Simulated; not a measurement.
# SiH3O3 (SMILES [O][SiH](O)O): UB3LYP/6-31G(d) (Cartesian functions)

Aim: the energy change on altering one bond length of SiH3O3 at UB3LYP/6-31G* (Cartesian functions), from 2 runs. 

The calculation is run with an electronic-structure code.

20 further runs of the same task are left out: 20 set aside as unsound or not needed. Runs told in other sessions of the task aren't counted.

### 1 The structure to begin with

SiH3O3: 7 atoms, total charge 0, spin state doublet. As SMILES, `[O][SiH](O)O`. Geometry: relaxed at PBE0-D4/def2-TZVP. This is one conformer, not always the lowest.

Bond lengths: O1–Si2 1.657 Å, Si2–O3 1.623 Å, Si2–O4 1.635 Å, Si2–H5 1.483 Å, O3–H6 0.959 Å, O4–H7 0.959 Å. Angles: O1–Si2–O3 116.5°, O1–Si2–O4 110.6°, O3–Si2–O4 106.2°, O1–Si2–H5 98.3°, O3–Si2–H5 108.9°, O4–Si2–H5 116.6°, Si2–O3–H6 117.7°, Si2–O4–H7 117.3°.

### 2 A single-point energy at UB3LYP/6-31G(d) (Cartesian functions)

in.yaml

```yaml
crystal:
  periodic: [false, false, false]
  atoms:
    - {symbol: O, position_ang: [-1.574100, -0.944300, 0.000300]}
    - {symbol: Si, position_ang: [-0.294400, 0.091400, 0.191600]}
    - {symbol: O, position_ang: [0.802600, -0.313200, 1.317400]}
    - {symbol: O, position_ang: [0.528900, 0.254900, -1.211400]}
    - {symbol: H, position_ang: [-1.048200, 1.278500, 0.661900]}
    - {symbol: H, position_ang: [1.628500, -0.696500, 1.017400]}
    - {symbol: H, position_ang: [0.018000, 0.261100, -2.022700]}
basis:
  gaussian:
    orbitals: "6-31G*"
magnetization:
  spin_polarized: true
  initial_magnetization: 1
hamiltonian:
  xc: {name: B3LYP}
accuracy: high
output: {orbitals: {seedname: orbitals}}
```

Started as:

```console
$ dft run in.yaml --threads 1 --pin off --max-ram 2610MiB --events-out events.jsonl --progress --plain --runs-dir runs
```

Log:

```text
Warning: RAYON_NUM_THREADS=1 ignored (pool sized by the plan → 1); use --threads N
Functional definition: B3LYP
  name "B3LYP"
  parameter a0 = 0.2
  parameter ax = 0.72
  parameter ac = 0.81
  exchange = (1 - a0 - ax)*slater_x + ax*b88_x + a0*exact_x
  correlation = (1 - ac)*vwn_rpa_c + ac*lyp_c
1470 factors; integrals over basis functions are off by at most 3.9e-9 eV
mean field evaluation 1: about -14057.0075 eV, gradient 5.5e1 eV
mean field evaluation 2: about -14037.3213 eV, gradient 9.0e1 eV
mean field evaluation 4: about -14067.9705 eV, gradient 8.3e0 eV
mean field evaluation 8: about -14068.3678 eV, gradient 1.9e-1 eV
mean field evaluation 16: about -14068.3700 eV, gradient 8.0e-3 eV
mean field evaluation 32: about -14068.3700 eV, gradient 1.1e-6 eV
mean field -14068.37002559 eV, -517.0030625569 hartree, gradient 2.8e-8 eV, S^2 0.752853; 2 other end points of the search recorded, 0 dependent functions left out
reference -14068.37006136 eV, -517.0030638713 hartree; 21, 20 occupied and 49, 50 virtual orbitals, 1470 factors
Total energy: -14068.37006136 eV, -517.0030638713 hartree
```

It took 18 s on 1 thread of Arm Neoverse V2, shared host; peak memory 0.29 GiB.

### 3 The distorted shape

input.yaml

```yaml
crystal:
  periodic: [false, false, false]
  atoms:
    - {symbol: O, position_ang: [-0.669535, -2.368827, -0.564063]}
    - {symbol: Si, position_ang: [0.610165, -1.333127, -0.372763]}
    - {symbol: O, position_ang: [1.707165, -1.737727, 0.753037]}
    - {symbol: O, position_ang: [1.433465, -1.169627, -1.775763]}
    - {symbol: H, position_ang: [-1.048200, 1.278500, 0.661900]}
    - {symbol: H, position_ang: [2.533065, -2.121027, 0.453037]}
    - {symbol: H, position_ang: [0.922565, -1.163427, -2.587063]}
basis:
  gaussian: {orbitals: "6-31G*"}
magnetization: {spin_polarized: true, initial_magnetization: 1}
hamiltonian: {xc: {name: B3LYP}}
accuracy: high
output: {orbitals: {seedname: orbitals}}
```

Started as:

```console
$ dft run input.yaml --threads 1 --pin off --max-ram 2610MiB --events-out events.jsonl --progress --plain --runs-dir runs
```

Log, shortened:

```text
Warning: RAYON_NUM_THREADS=1 ignored (pool sized by the plan → 1); use --threads N
[... 7 set-up lines as earlier in the session ...]
1454 factors; integrals over basis functions are off by at most 3.1e-9 eV
mean field evaluation 1: about -14049.3250 eV, gradient 6.4e1 eV
mean field evaluation 2: about -13936.1684 eV, gradient 1.4e2 eV
mean field evaluation 4: about -14064.8959 eV, gradient 7.6e0 eV
mean field evaluation 8: about -14065.4660 eV, gradient 4.8e-1 eV
mean field evaluation 16: about -14065.4897 eV, gradient 4.2e-2 eV
mean field evaluation 32: about -14065.4897 eV, gradient 1.8e-6 eV
mean field -14065.48969220 eV, -516.8972122569 hartree, gradient 6.3e-8 eV, S^2 0.818987; 4 other end points of the search recorded, 0 dependent functions left out
reference -14065.48973116 eV, -516.8972136889 hartree; 21, 20 occupied and 49, 50 virtual orbitals, 1454 factors
Total energy: -14065.48973116 eV, -516.8972136889 hartree
```

Run time: 13 s. Hardware: 1 thread of Arm Neoverse V2, shared host; peak memory 0.29 GiB.

### 4 Results

At UB3LYP/6-31G* (Cartesian functions):

| quantity | value |
| --- | --- |
| first shape: total energy | -517.00306 Eh |
| first shape: HOMO energy (highest over α and β) | -8.51 eV |
| first shape: LUMO energy (lowest over α and β) | -4.94 eV |
| first shape: ⟨S²⟩ | 0.753 |
| distorted shape: total energy | -516.89721 Eh |
| distorted shape: HOMO energy (highest over α and β) | -7.23 eV |
| distorted shape: LUMO energy (lowest over α and β) | -3.93 eV |
| distorted shape: ⟨S²⟩ | 0.819 |
| energy change with the Si2–H5 bond stretched from 1.483 to 3.262 Å | 2.880 eV |

In words: With the Si2–H5 bond stretched from 1.483 to 3.262 Å the energy rises by 2.88 eV (66 kcal/mol). The first shape isn't relaxed at this level, so the change isn't measured from a minimum.
